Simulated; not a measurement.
# Co4Ru: one candidate of a structure search, part 2 of 3

The task: take a trial cell of Co4Ru to zero force and stress.

DFT PBE, scalar-relativistic, plane waves, PAW. The steps go on from the part before.

## 3. Rough relaxation on the coarse mesh

The input, input.yaml:

```yaml
crystal:
  lattice:
    - [4.64537186, 0.0, 0.0]
    - [0.0, 2.89222362, 2.19614233]
    - [0.0, -2.89222362, 2.19614233]
  atoms:
    - { symbol: Co, position: [0.0, 0.47510932, 0.14782292], spin: 3.0 }
    - { symbol: Co, position: [0.0, 0.14782292, 0.47510932], spin: 3.0 }
    - { symbol: Co, position: [0.5, 0.88619082, 0.3475436], spin: -3.0 }
    - { symbol: Co, position: [0.5, 0.3475436, 0.88619082], spin: -3.0 }
    - { symbol: Ru, position: [0.5, 0.39998293, 0.39998293] }
basis:
  ecutwfc: 420
kpoints:
  mp_grid: { grid: [4, 6, 6] }
hamiltonian:
  xc: pbe
scf:
  occupations: { method: gaussian, width: 0.1 }
  lower_state_search: "off"
output:
  forces: true
  stress: true
  eigenvalues: true
  populations: true
magnetization:
  spin_polarized: true
relax:
  adjacent_minimum: "off"
  f_tol: 0.04
  max_steps: 70
  cell: { stress_tol: 0.4 }
```

Run with:

```bash
> dft run input.yaml --threads 4 --pin off --max-ram 8192MiB --backend cpu --events-out ev --progress --plain --runs-dir out
```

What it wrote:

```text
Warning: RAYON_NUM_THREADS=4 ignored (pool sized by the plan → 4); use --threads N
Engine: dft, aarch64-unknown-linux-gnu
Pseudopotentials: kind: paw
Pseudopotential: Co, paw, valence charge 17, recommended cutoff 420 eV (normal), Co.paw
Pseudopotential: Ru, paw, valence charge 16, recommended cutoff 420 eV (normal), Ru.paw
Functional definition: PBE
  parameter kappa = 0.804
  parameter beta = 0.06672455060314922
  exchange = pbe_x(kappa = kappa, mu = beta*pi^2/3)
  correlation = pbe_c(beta = beta)
Crystal: 5 atoms, lattice volume = 59.012 Å³
Basis set: ecut = 420 eV, 1161 PW (Γ), exchange–correlation on 64×50×50 points (8 copies of the dense FFT grid, shifted against one another)
Bands: 58, of which v1, the nominal top of the filled ones, is band 42 counted from 1 (41 counted from 0)
Symmetry: 4 space group operations
Space group: Amm2 (ITA 38), of the structure as read, at distance tolerance 3.9e-5 Å
Magnetic group: BNS 38.187 (UNI 285), of the structure as read, at distance tolerance 3.9e-5 Å
k-points: 39 of 144 (time reversal used)
Non-local potential: Co, projectors of the file, l = 0: 3, l = 1: 2, l = 2: 3, l = 3: 1
Non-local potential: Ru, projectors of the file, l = 0: 3, l = 1: 2, l = 2: 2, l = 3: 1
PAW form: soft (Blöchl's): semilocal exchange-correlation on the pseudo side does not see the compensation charge
PAW one-centre angular grid: Co, 590 points (default); XC on 64 Gauss nodes
PAW one-centre angular grid: Ru, 590 points (default); XC on 64 Gauss nodes
Initial density: superposition of atomic densities (chi_scale 0.1, normalization cell)
Starting moments: Σ|m| = 12 μB on 4 of 5 sites
Starting magnetic order: compensated ferrimagnet; no operation exchanges its spin sublattices
Initial wavefunctions: pseudopotential atomic-orbital guess
Functional: x = pbe(κ = 0.804, μ = 0.2195149727645171), c = pbe(β = 0.06672455060314922)
SCF iter   1: F=—  HF=-26366.957066 eV  |F-HF|=—  |Δ(HF+E_count)|=         —  Δρ=2.85e-1 (↑2.85e-1 ↓1.23e-1)  dr2=2.11e1  dr2_m=2.04e1  M=2.784 μB ∫|m|=5.613 μB  β_m=0.30  ethr=3.10e-3  ⟨swp⟩=5.8  Hψ=17488  notcnv=0  defer=90
preconditioner: auto → Kerker (q_TF=auto, 2.894 Å⁻¹)  [metal: Δε(μ)=0.002 eV  Ē_g=11.054 eV  σ=0.100 eV  W_gap=0.01  n_scr=24 (ndim 8)  ℏωp=32.1 eV  f_vac=0.000  D(μ)=3.91/eV (n_scr^D=36)]
spin=Collinear: Kerker preconditioning applied to the charge; magnetization (m = ρ↑ − ρ↓) channel mixes plain (no charge-response kernel on spin).
SCF iter   2: F=—  HF=-26365.575509 eV  |F-HF|=—  |Δ(HF+E_count)|=    1.38e0  Δρ=2.22e-1 (↑1.02e-1 ↓2.22e-1)  dr2=7.69e0  dr2_m=1.38e1  M=0.970 μB ∫|m|=6.043 μB  β_m=0.30  ethr=3.10e-3  ⟨swp⟩=2.9  Hψ=9401  notcnv=0  defer=628
SCF iter   3: F=—  HF=-26365.378156 eV  |F-HF|=—  |Δ(HF+E_count)|=   1.97e-1  Δρ=2.10e-1 (↑2.10e-1 ↓1.24e-1)  dr2=6.71e0  dr2_m=1.47e1  M=2.797 μB ∫|m|=6.233 μB  β_m=0.30  ethr=3.10e-3  ⟨swp⟩=2.2  Hψ=7320  notcnv=0  defer=573
SCF iter   4: F=—  HF=-26365.227226 eV  |F-HF|=—  |Δ(HF+E_count)|=   1.51e-1  Δρ=1.68e-1 (↑1.68e-1 ↓1.44e-1)  dr2=1.37e0  dr2_m=1.30e1  M=2.400 μB ∫|m|=6.177 μB  β_m=0.30  ethr=3.10e-3  ⟨swp⟩=2.0  Hψ=5226  notcnv=0  defer=583
SCF iter   5: F=—  HF=-26365.913391 eV  |F-HF|=—  |Δ(HF+E_count)|=   6.86e-1  Δρ=1.55e-1 (↑9.03e-2 ↓1.55e-1)  dr2=2.39e0  dr2_m=8.07e0  M=1.637 μB ∫|m|=5.739 μB  β_m=0.30  ethr=1.63e-3  ⟨swp⟩=2.1  Hψ=5984  notcnv=0  defer=605
Mixer restart at iter 5: flushing history
spin-set hold released at iteration 5 (the charge has settled, or the pull on large starting moments outlasts its swing): the magnetisation degrees of freedom join the quasi-Newton model from the next iteration; the mixer history was flushed
SCF iter   6: F=—  HF=-26366.483173 eV  |F-HF|=—  |Δ(HF+E_count)|=   5.70e-1  Δρ=1.41e-1 (↑1.41e-1 ↓6.96e-2)  dr2=2.93e0  dr2_m=5.91e0  M=2.938 μB ∫|m|=5.394 μB  β_m=0.53  ethr=1.63e-3  ⟨swp⟩=2.1  Hψ=5959  notcnv=0  defer=601
SCF iter   7: F=—  HF=-26368.452840 eV  |F-HF|=—  |Δ(HF+E_count)|=    1.97e0  Δρ=2.37e-1 (↑8.23e-2 ↓2.37e-1)  dr2=4.33e1  dr2_m=6.22e0  M=0.441 μB ∫|m|=4.119 μB  β_m=0.11  ethr=1.63e-3  ⟨swp⟩=2.9  Hψ=8254  notcnv=0  defer=597  recentre
SCF iter   8: F=—  HF=-26366.829735 eV  |F-HF|=—  |Δ(HF+E_count)|=    1.62e0  Δρ=8.94e-2 (↑8.94e-2 ↓6.32e-2)  dr2=5.00e-1  dr2_m=3.12e0  M=2.844 μB ∫|m|=4.877 μB  β_m=0.37  ethr=1.63e-3  ⟨swp⟩=2.6  Hψ=7507  notcnv=0  defer=583
SCF iter   9: F=—  HF=-26367.437183 eV  |F-HF|=—  |Δ(HF+E_count)|=   6.07e-1  Δρ=1.73e-2 (↑1.73e-2 ↓1.43e-2)  dr2=4.72e-2  dr2_m=1.19e-1  M=3.346 μB ∫|m|=3.558 μB  β_m=0.47  ethr=5.96e-4  ⟨swp⟩=2.2  Hψ=6529  notcnv=0  defer=593
SCF iter  10: F=—  HF=-26367.457989 eV  |F-HF|=—  |Δ(HF+E_count)|=   2.08e-2  Δρ=1.47e-2 (↑7.12e-3 ↓1.47e-2)  dr2=1.22e-1  dr2_m=4.19e-2  M=3.514 μB ∫|m|=3.707 μB  β_m=0.65  ethr=5.61e-5  ⟨swp⟩=2.1  Hψ=6336  notcnv=0  defer=592
SCF iter  11: F=—  HF=-26367.462902 eV  |F-HF|=—  |Δ(HF+E_count)|=   4.91e-3  Δρ=8.43e-3 (↑8.43e-3 ↓7.51e-3)  dr2=5.47e-2  dr2_m=1.91e-2  M=3.541 μB ∫|m|=3.748 μB  β_m=0.66  ethr=5.61e-5  ⟨swp⟩=2.0  Hψ=5586  notcnv=0  defer=592
SCF iter  12: F=—  HF=-26367.461324 eV  |F-HF|=—  |Δ(HF+E_count)|=   1.58e-3  Δρ=5.79e-3 (↑5.79e-3 ↓3.50e-3)  dr2=9.64e-3  dr2_m=9.79e-3  M=3.566 μB ∫|m|=3.783 μB  β_m=0.83  ethr=5.61e-5  ⟨swp⟩=1.1  Hψ=4357  notcnv=0  defer=592
SCF iter  13: F=—  HF=-26367.462400 eV  |F-HF|=—  |Δ(HF+E_count)|=   1.08e-3  Δρ=2.30e-3 (↑1.46e-3 ↓2.30e-3)  dr2=3.71e-3  dr2_m=8.95e-4  M=3.629 μB ∫|m|=3.859 μB  β_m=0.91  ethr=1.15e-5  ⟨swp⟩=1.7  Hψ=4525  notcnv=0  defer=592
SCF iter  14: F=—  HF=-26367.462854 eV  |F-HF|=—  |Δ(HF+E_count)|=   4.53e-4  Δρ=2.06e-3 (↑1.69e-3 ↓2.06e-3)  dr2=6.83e-3  dr2_m=1.87e-4  M=3.647 μB ∫|m|=3.880 μB  β_m=0.86  ethr=4.41e-6  ⟨swp⟩=1.6  Hψ=4655  notcnv=0  defer=592
SCF iter  15: F=—  HF=-26367.462566 eV  |F-HF|=—  |Δ(HF+E_count)|=   2.87e-4  Δρ=1.51e-3 (↑4.42e-4 ↓1.51e-3)  dr2=2.00e-3  dr2_m=1.74e-4  M=3.650 μB ∫|m|=3.881 μB  β_m=0.85  ethr=4.41e-6  ⟨swp⟩=1.8  Hψ=4755  notcnv=0  defer=588
SCF iter  16: F=—  HF=-26367.462515 eV  |F-HF|=—  |Δ(HF+E_count)|=   5.10e-5  Δρ=7.72e-4 (↑3.09e-4 ↓7.72e-4)  dr2=6.25e-4  dr2_m=3.56e-5  M=3.649 μB ∫|m|=3.880 μB  β_m=0.92  ethr=2.38e-6  ⟨swp⟩=1.0  Hψ=4017  notcnv=0  defer=586
SCF iter  17: F=—  HF=-26367.462495 eV  |F-HF|=—  |Δ(HF+E_count)|=   2.02e-5  Δρ=2.51e-4 (↑1.38e-4 ↓2.51e-4)  dr2=8.25e-5  dr2_m=1.89e-6  M=3.647 μB ∫|m|=3.879 μB  β_m=0.82  ethr=7.44e-7  ⟨swp⟩=1.0  Hψ=3918  notcnv=0  defer=586
SCF iter  18: F=—  HF=-26367.462404 eV  |F-HF|=—  |Δ(HF+E_count)|=   9.13e-5  Δρ=1.54e-5 (↑9.10e-6 ↓1.54e-5)  dr2=4.37e-7  dr2_m=1.30e-8  M=3.646 μB ∫|m|=3.878 μB  β_m=0.84  ethr=9.82e-8  ⟨swp⟩=1.1  Hψ=3960  notcnv=0  defer=586
SCF iter  19: F=—  HF=-26367.462404 eV  |F-HF|=—  |Δ(HF+E_count)|=   8.82e-8  Δρ=1.08e-5 (↑7.43e-6 ↓1.08e-5)  dr2=1.44e-7  dr2_m=4.45e-9  M=3.646 μB ∫|m|=3.877 μB  β_m=0.92  ethr=5.20e-10  ⟨swp⟩=2.0  Hψ=6825  notcnv=0  defer=586
SCF iter  20: F=—  HF=-26367.462404 eV  |F-HF|=—  |Δ(HF+E_count)|=   1.80e-8  Δρ=1.39e-5 (↑8.41e-6 ↓1.39e-5)  dr2=3.11e-7  dr2_m=6.60e-9  M=3.646 μB ∫|m|=3.878 μB  β_m=0.74  ethr=1.19e-10  ⟨swp⟩=10.4  Hψ=19151  notcnv=0
SCF iter  21: F=—  HF=-26367.462404 eV  |F-HF|=—  |Δ(HF+E_count)|=   6.46e-9  Δρ=1.05e-5 (↑6.40e-6 ↓1.05e-5)  dr2=1.62e-7  dr2_m=3.40e-9  M=3.646 μB ∫|m|=3.878 μB  β_m=0.87  ethr=1.71e-10  ⟨swp⟩=1.0  Hψ=3918  notcnv=0
SCF iter  22: F=-26367.462404 eV  HF=-26367.462404 eV  |F-HF|=3.45e-9  |Δ(HF+E_count)|=   6.10e-9  Δρ=1.66e-6 (↑9.41e-7 ↓1.66e-6)  dr2=3.92e-9  dr2_m=1.06e-10  M=3.646 μB ∫|m|=3.877 μB  ethr=1.19e-10  ⟨swp⟩=3.0  Hψ=10637  notcnv=0
WARN: the starting moments were not kept: 2 of 4 ended reversed and 2 kept their direction, counting a site from 0.1 of the cell's largest site moment. The largest reversed, site 3 (counted from 0, in the order of the report's site_moments_mub), started with -3.0 μB and closes at +1.8e-1 μB in its sphere. The starting moments cancel, and the net magnetisation is 3.7e0 μB in size, over 0.1 of its absolute magnetisation of 3.8e0 μB. The SCF closed on another magnetic arrangement than the starting moments describe; that does not show which of the two is lower. To try another start: change the starting moments (crystal.atoms[].spin, magnetization.per_species, magnetization.initial_magnetization, or on a non-collinear deck that types none of these the spinor_matrix: blocks that start its atoms; where the total moment is fixed, keep their sum and leave initial_magnetization as it is; typed ones take the place of any that the run laid by itself, positive ones on a crystal's lanthanoids without a Hubbard term where scf.initial_density.shell_occupations: [] is typed); see also scf.mixing.spin_hold.
SCF 1 converged in 22 iterations: F = -26367.462404 eV  dr2 = 3.92e-9
relax step   1: F+E_penalty+E_count = -26367.46240408 eV  Δ(F+E_penalty+E_count) = +0.000e0 eV  max|allowed force component| = 5.970e0 eV/Å  Δτ_max = 0.0000 Å  P = +115.577 GPa  Ω = 59.012 Å³  (22 SCF iters, dr2 threshold 1.00e-7 eV, accepted)
[... from here on, the SCF cycles and remarks between the steps are left out ...]
relax step   2: F+E_penalty+E_count = -26372.14840264 eV  Δ(F+E_penalty+E_count) = -4.686e0 eV  max|allowed force component| = 4.266e0 eV/Å  Δτ_max = 0.0343 Å  P = +67.828 GPa  Ω = 63.900 Å³  energy of the carried Pulay correction = -8.301e-3 eV  (16 SCF iters, dr2 threshold 5.00e-7 eV, accepted)
relax step   3: F+E_penalty+E_count = -26375.46084650 eV  Δ(F+E_penalty+E_count) = -3.312e0 eV  max|allowed force component| = 4.008e0 eV/Å  Δτ_max = 0.0691 Å  P = +32.953 GPa  Ω = 68.368 Å³  energy of the carried Pulay correction = -1.534e-2 eV  (16 SCF iters, dr2 threshold 5.00e-7 eV, accepted)
relax step   4: F+E_penalty+E_count = -26378.39559253 eV  Δ(F+E_penalty+E_count) = -2.935e0 eV  max|allowed force component| = 3.570e0 eV/Å  Δτ_max = 0.2000 Å  P = +9.727 GPa  Ω = 68.734 Å³  energy of the carried Pulay correction = -1.589e-2 eV  (18 SCF iters, dr2 threshold 5.00e-7 eV, accepted)
relax step   5: F+E_penalty+E_count = -26380.07485573 eV  Δ(F+E_penalty+E_count) = -1.679e0 eV  max|allowed force component| = 2.642e0 eV/Å  Δτ_max = 0.1833 Å  P = +2.510 GPa  Ω = 64.844 Å³  energy of the carried Pulay correction = -9.830e-3 eV  (15 SCF iters, dr2 threshold 5.00e-7 eV, accepted)
relax step   6: F+E_penalty+E_count = -26380.71871707 eV  Δ(F+E_penalty+E_count) = -6.439e-1 eV  max|allowed force component| = 5.941e-1 eV/Å  Δτ_max = 0.1619 Å  P = +1.016 GPa  Ω = 61.828 Å³  energy of the carried Pulay correction = -4.864e-3 eV  (15 SCF iters, dr2 threshold 5.00e-7 eV, accepted)
relax step   7: F+E_penalty+E_count = -26380.73705849 eV  Δ(F+E_penalty+E_count) = -1.834e-2 eV  max|allowed force component| = 2.266e-1 eV/Å  Δτ_max = 0.0747 Å  P = -0.967 GPa  Ω = 61.776 Å³  energy of the carried Pulay correction = -4.775e-3 eV  (14 SCF iters, dr2 threshold 5.00e-7 eV, accepted)
relax step   8: F+E_penalty+E_count = -26380.76173935 eV  Δ(F+E_penalty+E_count) = -2.468e-2 eV  max|allowed force component| = 7.670e-2 eV/Å  Δτ_max = 0.0490 Å  P = +0.286 GPa  Ω = 61.504 Å³  energy of the carried Pulay correction = -4.316e-3 eV  (12 SCF iters, dr2 threshold 5.00e-7 eV, accepted)
relax step   9: F+E_penalty+E_count = -26380.76252479 eV  Δ(F+E_penalty+E_count) = -7.854e-4 eV  max|allowed force component| = 6.673e-3 eV/Å  Δτ_max = 0.0049 Å  P = -0.313 GPa  Ω = 61.587 Å³  energy of the carried Pulay correction = -4.457e-3 eV  (9 SCF iters, dr2 threshold 5.00e-7 eV, accepted)
relax step  10: F+E_penalty+E_count = -26380.76273813 eV  Δ(F+E_penalty+E_count) = -2.133e-4 eV  max|allowed force component| = 4.738e-3 eV/Å  Δτ_max = 0.0010 Å  P = +0.036 GPa  Ω = 61.511 Å³  energy of the carried Pulay correction = -4.327e-3 eV  (9 SCF iters, dr2 threshold 5.00e-7 eV, accepted)
relax step  11: F+E_penalty+E_count = -26381.04080269 eV  Δ(F+E_penalty+E_count) = -2.781e-1 eV  max|allowed force component| = 7.731e-2 eV/Å  Δτ_max = 0.0000 Å  P = +6.626 GPa  Ω = 61.511 Å³  stress off target by 1.72e1 GPa  SCF on the basis re-selected at this cell (its energy is not comparable with the rows above)  (14 SCF iters)
relax step  12: F+E_penalty+E_count = -26381.15951170 eV  Δ(F+E_penalty+E_count) = -1.187e-1 eV  max|allowed force component| = 1.568e-1 eV/Å  Δτ_max = 0.0281 Å  P = +4.452 GPa  Ω = 61.922 Å³  energy of the carried Pulay correction = -4.379e-4 eV  (13 SCF iters, dr2 threshold 5.00e-7 eV, accepted)
relax step  13: F+E_penalty+E_count = -26381.20250739 eV  Δ(F+E_penalty+E_count) = -4.300e-2 eV  max|allowed force component| = 4.173e-2 eV/Å  Δτ_max = 0.0125 Å  P = +0.239 GPa  Ω = 63.386 Å³  energy of the carried Pulay correction = -2.147e-3 eV  (14 SCF iters, dr2 threshold 5.00e-7 eV, accepted)
relax step  14: F+E_penalty+E_count = -26381.20425866 eV  Δ(F+E_penalty+E_count) = -1.751e-3 eV  max|allowed force component| = 2.280e-2 eV/Å  Δτ_max = 0.0144 Å  P = +0.047 GPa  Ω = 63.409 Å³  energy of the carried Pulay correction = -2.192e-3 eV  (12 SCF iters, dr2 threshold 5.00e-7 eV, accepted)
relax step  15: F+E_penalty+E_count = -26381.20835833 eV  Δ(F+E_penalty+E_count) = -4.100e-3 eV  max|allowed force component| = 2.281e-2 eV/Å  Δτ_max = 0.0000 Å  P = +0.130 GPa  Ω = 63.409 Å³  stress off target by 5.52e-1 GPa  SCF on the basis re-selected at this cell (its energy is not comparable with the rows above)  (10 SCF iters)
relax step  16: F+E_penalty+E_count = -26381.20866939 eV  Δ(F+E_penalty+E_count) = -3.111e-4 eV  max|allowed force component| = 9.462e-3 eV/Å  Δτ_max = 0.0024 Å  P = +0.027 GPa  Ω = 63.453 Å³  energy of the carried Pulay correction = -3.725e-5 eV  (9 SCF iters, dr2 threshold 5.00e-7 eV, accepted)
relax step  17: F+E_penalty+E_count = -26381.20872343 eV  Δ(F+E_penalty+E_count) = -5.404e-5 eV  max|allowed force component| = 9.390e-3 eV/Å  Δτ_max = 0.0000 Å  P = +0.027 GPa  Ω = 63.453 Å³  stress off target by 1.68e-1 GPa  SCF on the basis re-selected at this cell (its energy is not comparable with the rows above)  (9 SCF iters)
basis re-selected at this cell: Δ(F+E_penalty+E_count) = -5.404e-5 eV, ΔP = -0.000 GPa vs the last step (what re-selecting the basis moved, of the pressure what is left beyond the Pulay correction that the steps carried, after the strain that the cell walked since its last selection, with what the two solves' SCF thresholds leave and, on support functions, any second-order correction that the steps lacked; it is no measure of the basis error at this ecutwfc). This SCF's stress stands 1.68e-1 GPa from its target on what of the cell is left free (relax.cell.stress_tol is 4.00e-1 GPa) and its largest allowed force component is 9.39e-3 eV/Å (relax.f_tol is 4.00e-2 eV/Å): within both
SCF converged after 9 iterations
Magnetization: 5.7266 μB (44.8633 up, 39.1367 down)
Absolute magnetization: 6.1615 μB (∫|ρ↑−ρ↓|, with the PAW one-centre terms)
Spin contamination: 0.1438 ħ² per cell (⟨S²⟩ above its minimum at these occupations)
Per-site moments (μB) at R_I (Å): [(1.6444323872906272, 0.9923368466936883), (1.6444323872906275, 0.9923368466936883), (1.2038669183163444, 0.9687857483055529), (1.2038669183163444, 0.9687857483055529), (0.19412641153047272, 0.9884665394995633)]
Free energy (F): -26381.208723 eV
Harris-Foulkes:  -26381.208723 eV  (|F-HF|=9.13e-10)
Internal energy: -26381.166649 eV  (E = F + TS)
E sigma→0 (E₀):  -26381.187686 eV
Entropy (-TS):   -0.042074 eV (-8.415 meV/atom)
Fermi energy:    17.309400 eV
--- Per-component energies (eV) ---
  E_band       = -1214.342465
  E_kinetic    = 2329.893579
  E_local      = -14178.338451  (includes V_loc(G=0)·N_el)
  E_nonlocal   = 2162.353847
  E_hartree    = 5855.189582
  E_xc         = -824.902270
  E_vxc        = -1057.667227  (∫ρ·V_xc dr)
  E_paw        = -9523.768955  (= ΣΔE_a)
  E_vpaw       = -2180.964199  (= ΣTr[D̂ρ^β])
  E_aug_tail   = 0.000109  (compensation charges beyond the density's cutoff)
  E_ewald      = -12201.594091
  E_smearing   = -0.042074  (= −TS)
  E_closure    = 0.000000  (closes the sum)
  Σ components = -26381.208723   (vs F -26381.208723, Δ=0.00e0)
--- Forces (eV/Å), atoms counted from 1 ---
  atom   1  Co    -0.00000000     0.00323673    -0.00629576
  atom   2  Co    -0.00000000    -0.00323673    -0.00629576
  atom   3  Co     0.00000000     0.00201432     0.00160096
  atom   4  Co     0.00000000    -0.00201432     0.00160096
  atom   5  Ru     0.00000000     0.00000000     0.00939066
  max |Σ_I F_I| component: 1.06e-6 eV/Å
--- Stress (GPa, compression-positive) ---
       -0.036295       0.000000       0.000000
        0.000000       0.167597       0.000000
        0.000000       0.000000      -0.051629
  P = ⅓ Tr σ = 0.0266 GPa (0.266 kbar)
--- Band table (eV; the first three rows and the last of 78) ---
  k-point 0 ↑: bands = ["-78.6763", "-78.6461", "-78.4177", "-78.3871", "-55.4699", "-42.0100", "-41.9929", "-41.9565", "-41.9405", "-41.8756", "-41.8567", "-41.8513", "-41.7516", "-41.6085", "-41.6023", "-41.5866", "-41.5762", "-25.5535", "-25.5079", "-25.3903", "9.1404", "12.4240", "12.9677", "13.0111", "13.1541", "13.7161", "13.9322", "14.1523", "14.1799", "14.2327", "14.3760", "14.8314", "14.8723", "15.0197", "15.0882", "15.2135", "15.4564", "15.5054", "15.6586", "16.1934", "16.4755", "16.6984", "16.8726", "17.2059", "17.2099", "17.4463", "18.5882", "21.5845", "22.4623", "24.0193", "24.1020", "24.5307", "25.1488", "26.0021", "30.4029", "30.8282", "30.9359", "31.1913"]
[... 3 lines left out ...]
--- Relaxed structure (14 steps of the walk, 14 accepted, 3 SCFs on fresh bases) ---
  F+E_penalty+E_count = -26381.20872343 eV   max|allowed force component| = 9.390e-3 eV/Å   (the final SCF, on the basis selected at the relaxed cell)
  cell:  # Å, volume = 63.4529 Å³
    - [3.977626265890431, 0.0, 0.0]
    - [0.0, 3.6564365825199108, 2.181421681845448]
    - [0.0, -3.6564365825199108, 2.181421681845448]
  atoms:
    - { symbol: Co, position: [-1.749056307600669e-36, 0.504965995118868, 0.16075033324950114] }
    - { symbol: Co, position: [-1.749056307600669e-36, 0.16075033324950114, 0.504965995118868] }
    - { symbol: Co, position: [0.5000000000000001, 0.8626591556516063, 0.18381493916381442] }
    - { symbol: Co, position: [0.5000000000000001, 0.18381493916381442, 0.8626591556516063] }
    - { symbol: Ru, position: [0.5000000000000001, 0.5444591668162103, 0.5444591668162103] }
--- Löwdin populations: 5 sites ---
  site symbol       q [e]    m [muB]
     0     Co     16.6635     1.6307
     1     Co     16.6635     1.6307
     2     Co     16.7731     1.2030
     3     Co     16.7731     1.2030
     4     Ru     16.2801     0.2176
  spilling = 0.010079 (of n_electrons = 84.000000)
```

Wall time 3 min (4 threads of Arm Neoverse V2, shared host); peak memory 0.55 GiB.

The steps of the relaxation:

```csv
step,E - E(step 1) (eV/cell),largest force component (eV/Å),pressure (GPa),volume (Å³)
1,0.0000,5.9702,115.58,59.01
2,-4.6860,4.2660,67.83,63.90
3,-7.9984,4.0083,32.95,68.37
4,-10.9332,3.5703,9.73,68.73
5,-12.6125,2.6421,2.51,64.84
6,-13.2563,0.5941,1.02,61.83
7,-13.2747,0.2266,-0.97,61.78
8,-13.2993,0.0767,0.29,61.50
9,-13.3001,0.0067,-0.31,61.59
10,-13.3003,0.0047,0.04,61.51
11,-13.5784,0.0773,6.63,61.51
12,-13.6971,0.1568,4.45,61.92
13,-13.7401,0.0417,0.24,63.39
14,-13.7419,0.0228,0.05,63.41
15,-13.7460,0.0228,0.13,63.41
16,-13.7463,0.0095,0.03,63.45
17,-13.7463,0.0094,0.03,63.45
```

Step 1 is the start. Steps 11, 15, 17 each repeat the geometry before them on a plane-wave basis chosen anew, so the energy can jump there without any move.

Lengths and angles in the start's conventional setting:

|  | before | after | change |
| --- | --- | --- | --- |
| a (Å) | 4.645 | 3.978 | -14.4 % |
| b (Å) | 5.784 | 7.313 | +26.4 % |
| c (Å) | 4.392 | 4.363 | -0.7 % |
| volume (Å³/atom) | 11.80 | 12.69 | +7.5 % |
| shortest distance (Å) | 1.824 | 2.349 | +28.8 % |
| space group (0.01 Å) | Amm2 | Amm2 | same |

The run keeps the 4 symmetry operations of the start, so it could not have lowered the symmetry.

Per atom:

```tsv
atom	moment in the atom's sphere (μB)	Löwdin electrons
Co1	1.64	16.66
Co2	1.64	16.66
Co3	1.20	16.77
Co4	1.20	16.77
Ru5	0.19	16.28
```

The Löwdin counts miss 0.85 of the 84 electrons, which the atomic orbitals do not span, so they are no charges.

(Continued in part 3 of 3.)
